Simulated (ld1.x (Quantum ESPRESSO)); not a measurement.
**Nd: generating and testing an RRKJ potential**

Do these settings give a usable potential? It is generated, then checked for transferability, scattering, ghosts and hardness.

Program: ld1.x (Quantum ESPRESSO) 7.5. Reference atom: LDA (PW92), scalar-relativistic, spherical and spin-unpolarised. All values are calculated.

**1. Starting point**

The settings as typed:

```
element                        : neodymium (Nd, Z = 60)
type                           : norm-conserving RRKJ (Kleinman–Bylander form)
frozen core                    : [Kr] 4d10
valence charge                 : 14
reference configuration        : 4f4 5s2 5p6 5d0 6s1 6p0 (charge +1)
partial waves                  : 5s (bound): rc 1.45 bohr; 5p (bound): rc 2.90 bohr; 5d (bound, empty): rc 3.00 bohr; 4f (bound): rc 1.40 bohr
occupied shells without a wave : 6s
local potential                : all-electron potential smoothed inside 1.45 bohr (lloc = -2)
core correction                : a·sin(br)/r model core inside 0.65 bohr
```

An earlier all-electron run gives the scale for the radii.

All-electron outer shells of the reference configuration (LDA (PW92), scalar-relativistic, ld1.x):

```
shell  level (eV)  outermost node (bohr)  outermost maximum (bohr)
   4p     -231.42                   0.32                      0.59
   4d     -122.53                   0.29                      0.62
   5s      -46.62                   0.72                      1.32
   5p      -28.19                   0.77                      1.50
   6s       -8.45                   1.76                      3.51
   4f       -7.92                      –                      0.67
   5d       -7.53                   0.88                      2.18
   6p       -5.38                   2.10                      4.45
```

**2. Generating the potential**

Nd.in reads:

```
 &input
   title='Nd', zed=60., rel=1, dft='PW', iswitch=3,
   config='[Xe] 4f4 5d0 6s1 6p0',
   nld=4, rlderiv=3.25, eminld=-5.0, emaxld=5.0, deld=0.02
 /
 &inputp
   pseudotype=2, tm=.false., rho0=0.01, lloc=-2, rcloc=1.45,
   nlcc=.true., rcore=0.65,
   file_pseudopw='Nd.UPF', file_wfcaegen='ae.wfc', file_wfcncgen='nc.wfc', file_beta='beta', file_chi='chi'
 /
4
5S  1  0   2.00   0.00  1.45  1.45  0.0
5P  2  1   6.00   0.00  2.90  2.90  0.0
5D  3  2   0.00   0.00  3.00  3.00  0.0
4F  4  3   4.00   0.00  1.40  1.40  0.0
 &test
   configts(1)='4f4 5s2 5p6 5d0 6s1 6p0'
 /
```

Started as:

```bash
$ ld1.x < Nd.in > Nd.out
```

What the program wrote to Nd.out (without the banner and most projector matrices):

```text
     Program LD1 v.7.5
     --------------------------- All-electron run ----------------------------

     Nd
     scalar relativistic calculation

     atomic number is 60.00
     dft =PW   lsd =0 sic =0 latt =0  beta=0.20 tr2=1.0E-14
     Exchange-correlation= PW
                           (   1   4   0   0   0   0   0)
     mesh =1257 r(mesh) = 100.04854 a.u. xmin = -7.00 dx = 0.01250
     1 Ry =  13.60569312 eV, c = 137.03599908

     n l     nl                  e(Ry)          e(Ha)          e(eV)
     1 0     1S 1( 2.00)     -3187.3745     -1593.6872    -43366.4386
     2 0     2S 1( 2.00)      -515.9819      -257.9910     -7020.2917
     2 1     2P 1( 6.00)      -461.5198      -230.7599     -6279.2969
     3 0     3S 1( 2.00)      -112.2463       -56.1231     -1527.1883
     3 1     3P 1( 6.00)       -95.0697       -47.5349     -1293.4896
     4 0     4S 1( 2.00)       -22.6384       -11.3192      -308.0109
     4 1     4P 1( 6.00)       -17.0089        -8.5045      -231.4184
     3 2     3D 1(10.00)       -71.1826       -35.5913      -968.4885
     5 0     5S 1( 2.00)        -3.4268        -1.7134       -46.6243
     5 1     5P 1( 6.00)        -2.0719        -1.0359       -28.1895
     4 2     4D 1(10.00)        -9.0061        -4.5031      -122.5343
     4 3     4F 1( 4.00)        -0.5819        -0.2909        -7.9166
     5 2     5D 1( 0.00)        -0.5535        -0.2767        -7.5307
     6 0     6S 1( 1.00)        -0.6210        -0.3105        -8.4497
     6 1     6P 1( 0.00)        -0.3952        -0.1976        -5.3773

     final scf error:  7.3E-15 reached in  31 iterations

     Etot =  -19233.754247 Ry,   -9616.877123 Ha, -261688.557883 eV

     Ekin =   20466.919432 Ry,   10233.459716 Ha,  278466.624963 eV
     Encl =  -46702.641483 Ry,  -23351.320741 Ha, -635421.808045 eV
     Eh   =    7432.112663 Ry,    3716.056331 Ha,  101119.044147 eV
     Exc  =    -430.144859 Ry,    -215.072429 Ha,   -5852.418948 eV

     normalization and overlap integrals

     s(1S/1S) =  1.000000  <r> =   0.0236  <r2> =    0.0008  r(max) =   0.0151
     s(2S/2S) =  1.000000  <r> =   0.1010  <r2> =    0.0120  r(max) =   0.0857
     s(2P/2P) =  1.000000  <r> =   0.0888  <r2> =    0.0096  r(max) =   0.0693
     s(3S/3S) =  1.000000  <r> =   0.2667  <r2> =    0.0812  r(max) =   0.2449
     s(3P/3P) =  1.000000  <r> =   0.2647  <r2> =    0.0812  r(max) =   0.2389
     s(4S/4S) =  1.000000  <r> =   0.6076  <r2> =    0.4168  r(max) =   0.5659
     s(4P/4P) =  1.000000  <r> =   0.6436  <r2> =    0.4712  r(max) =   0.5875
     s(3D/3D) =  1.000000  <r> =   0.2418  <r2> =    0.0689  r(max) =   0.1956
     s(5S/5S) =  1.000000  <r> =   1.4706  <r2> =    2.4343  r(max) =   1.3240
     s(5P/5P) =  1.000000  <r> =   1.7252  <r2> =    3.3828  r(max) =   1.5003
     s(4D/4D) =  1.000000  <r> =   0.7076  <r2> =    0.5814  r(max) =   0.6176
     s(4F/4F) =  1.000000  <r> =   1.1045  <r2> =    1.6982  r(max) =   0.6657
     s(5D/5D) =  1.000000  <r> =   2.8675  <r2> =    9.7613  r(max) =   2.1829
     s(6S/6S) =  1.000000  <r> =   3.9682  <r2> =   17.6581  r(max) =   3.5101
     s(6P/6P) =  1.000000  <r> =   4.9935  <r2> =   27.9715  r(max) =   4.4511

     ------------------------ End of All-electron run ------------------------

     --------------------- Generating NC pseudopotential ---------------------

      Generating local potential from pseudized AE potential:
      Matching radius rcloc =   1.4500
      Enforcing V''(0)=0 (lloc=-2)

      Local pseudo, rcloc= 1.463 Estimated cut-off energy=    14.75 Ry

      Computing core charge for nlcc:

       r > 0.66 : true rho core
       r < 0.66 : rho core = a sin(br)/r    a=  68.92  b=   3.52

      Integrated core pseudo-charge :  22.75

      Wfc   5S  rcut= 1.463  Estimated cut-off energy=       21.88 Ry
      Using 4 Bessel functions for this wfc, rho(0) = 0.010
      This function has    0 nodes for 0 < r <    1.463

      Wfc   5P  rcut= 2.874  Estimated cut-off energy=       22.44 Ry
      This function has    0 nodes for 0 < r <    2.874

      Wfc   5D  rcut= 3.021  Estimated cut-off energy=       25.53 Ry
      This function has    0 nodes for 0 < r <    3.021

      Wfc   4F  rcut= 1.392  Estimated cut-off energy=      152.75 Ry
      This function has    0 nodes for 0 < r <    1.392

     ------------------- End of pseudopotential generation -------------------

     [... the all-electron block is printed once more ...]


     Computing logarithmic derivative in   3.23628
     Message from routine compute phi:
     negative determinant

      ld=  -0.208109 f2ae  0.102302 faenor  0.603506
     Computing logarithmic derivative in   3.23628
     Computing the partial wave expansion
     R is outside the sphere for l=    0 j= 0.00
     R is outside the sphere for l=    1 j= 0.00
     R is outside the sphere for l=    2 j= 0.00
     R is outside the sphere for l=    3 j= 0.00

     ---------------------- Testing the pseudopotential ----------------------

     Nd
     scalar relativistic calculation

     atomic number is 60.00   valence charge is 14.00
     dft =PW   lsd =0 sic =0 latt =0  beta=0.20 tr2=1.0E-14
     mesh =1257 r(mesh) = 100.04854 xmin = -7.00 dx = 0.01250

     n l     nl             e AE (Ry)        e PS (Ry)    De AE-PS (Ry)
     4 3     4F   1( 4.00)       -0.58186       -0.58186       -0.00000
     1 0     5S   1( 2.00)       -3.42683       -3.42684        0.00002
     2 1     5P   1( 6.00)       -2.07189       -2.07189        0.00000
     3 2     5D   1( 0.00)       -0.55350       -0.55350        0.00000
     2 0     6S   1( 1.00)       -0.62104       -0.62774        0.00670  !
     3 1     6P   1( 0.00)       -0.39523       -0.40156        0.00634  !

     eps = 5.5E-15  iter =  4

     Etot =  -19233.754247 Ry,   -9616.877123 Ha, -261688.557883 eV
     Etotps =  -177.908942 Ry,     -88.954471 Ha,   -2420.574471 eV

     Ekin =      90.156261 Ry,      45.078131 Ha,    1226.638421 eV
     Encl =    -249.663178 Ry,    -124.831589 Ha,   -3396.840590 eV
     Ehrt =      94.669331 Ry,      47.334665 Ha,    1288.041862 eV
     Ecxc =     -83.475546 Ry,     -41.737773 Ha,   -1135.742662 eV
     (Ecc =     -63.458048 Ry,     -31.729024 Ha,    -863.390727 eV)
     Epseu=     -29.595810 Ry,     -14.797905 Ha,    -402.671502 eV

     ---------------------- End of pseudopotential test ----------------------
```

Run time: 2.9 s. Hardware: 1 thread of Neoverse-V1, shared host. This counts the later configuration tests of the new file too.

Partial waves on a coarse radial grid (AE all-electron, PS pseudo):

```
r (bohr)    5s AE   5s PS
   0.150   0.2318  0.0348
   0.300   0.0080  0.0623
   0.450  -0.5088  0.1090
   0.600  -0.3572  0.2221
   0.750   0.0994  0.4194
   0.900   0.5285  0.6570
   1.050   0.8126  0.8562
   1.200   0.9495  0.9625
   1.350   0.9750  0.9765
   1.500   0.9290  0.9290
   1.650   0.8430  0.8430
   1.800   0.7399  0.7399
   1.950   0.6339  0.6339
   2.100   0.5333  0.5333
   2.250   0.4426  0.4426
   2.400   0.3632  0.3632
   2.550   0.2955  0.2955
   2.700   0.2387  0.2387
   2.850   0.1917  0.1917
   3.000   0.1532  0.1532
   3.150   0.1220  0.1220
   3.300   0.0967  0.0967
   3.450   0.0765  0.0765
   3.600   0.0603  0.0603
   3.750   0.0475  0.0475
   3.900   0.0373  0.0373
```

(Continued in part 2 of 2.)
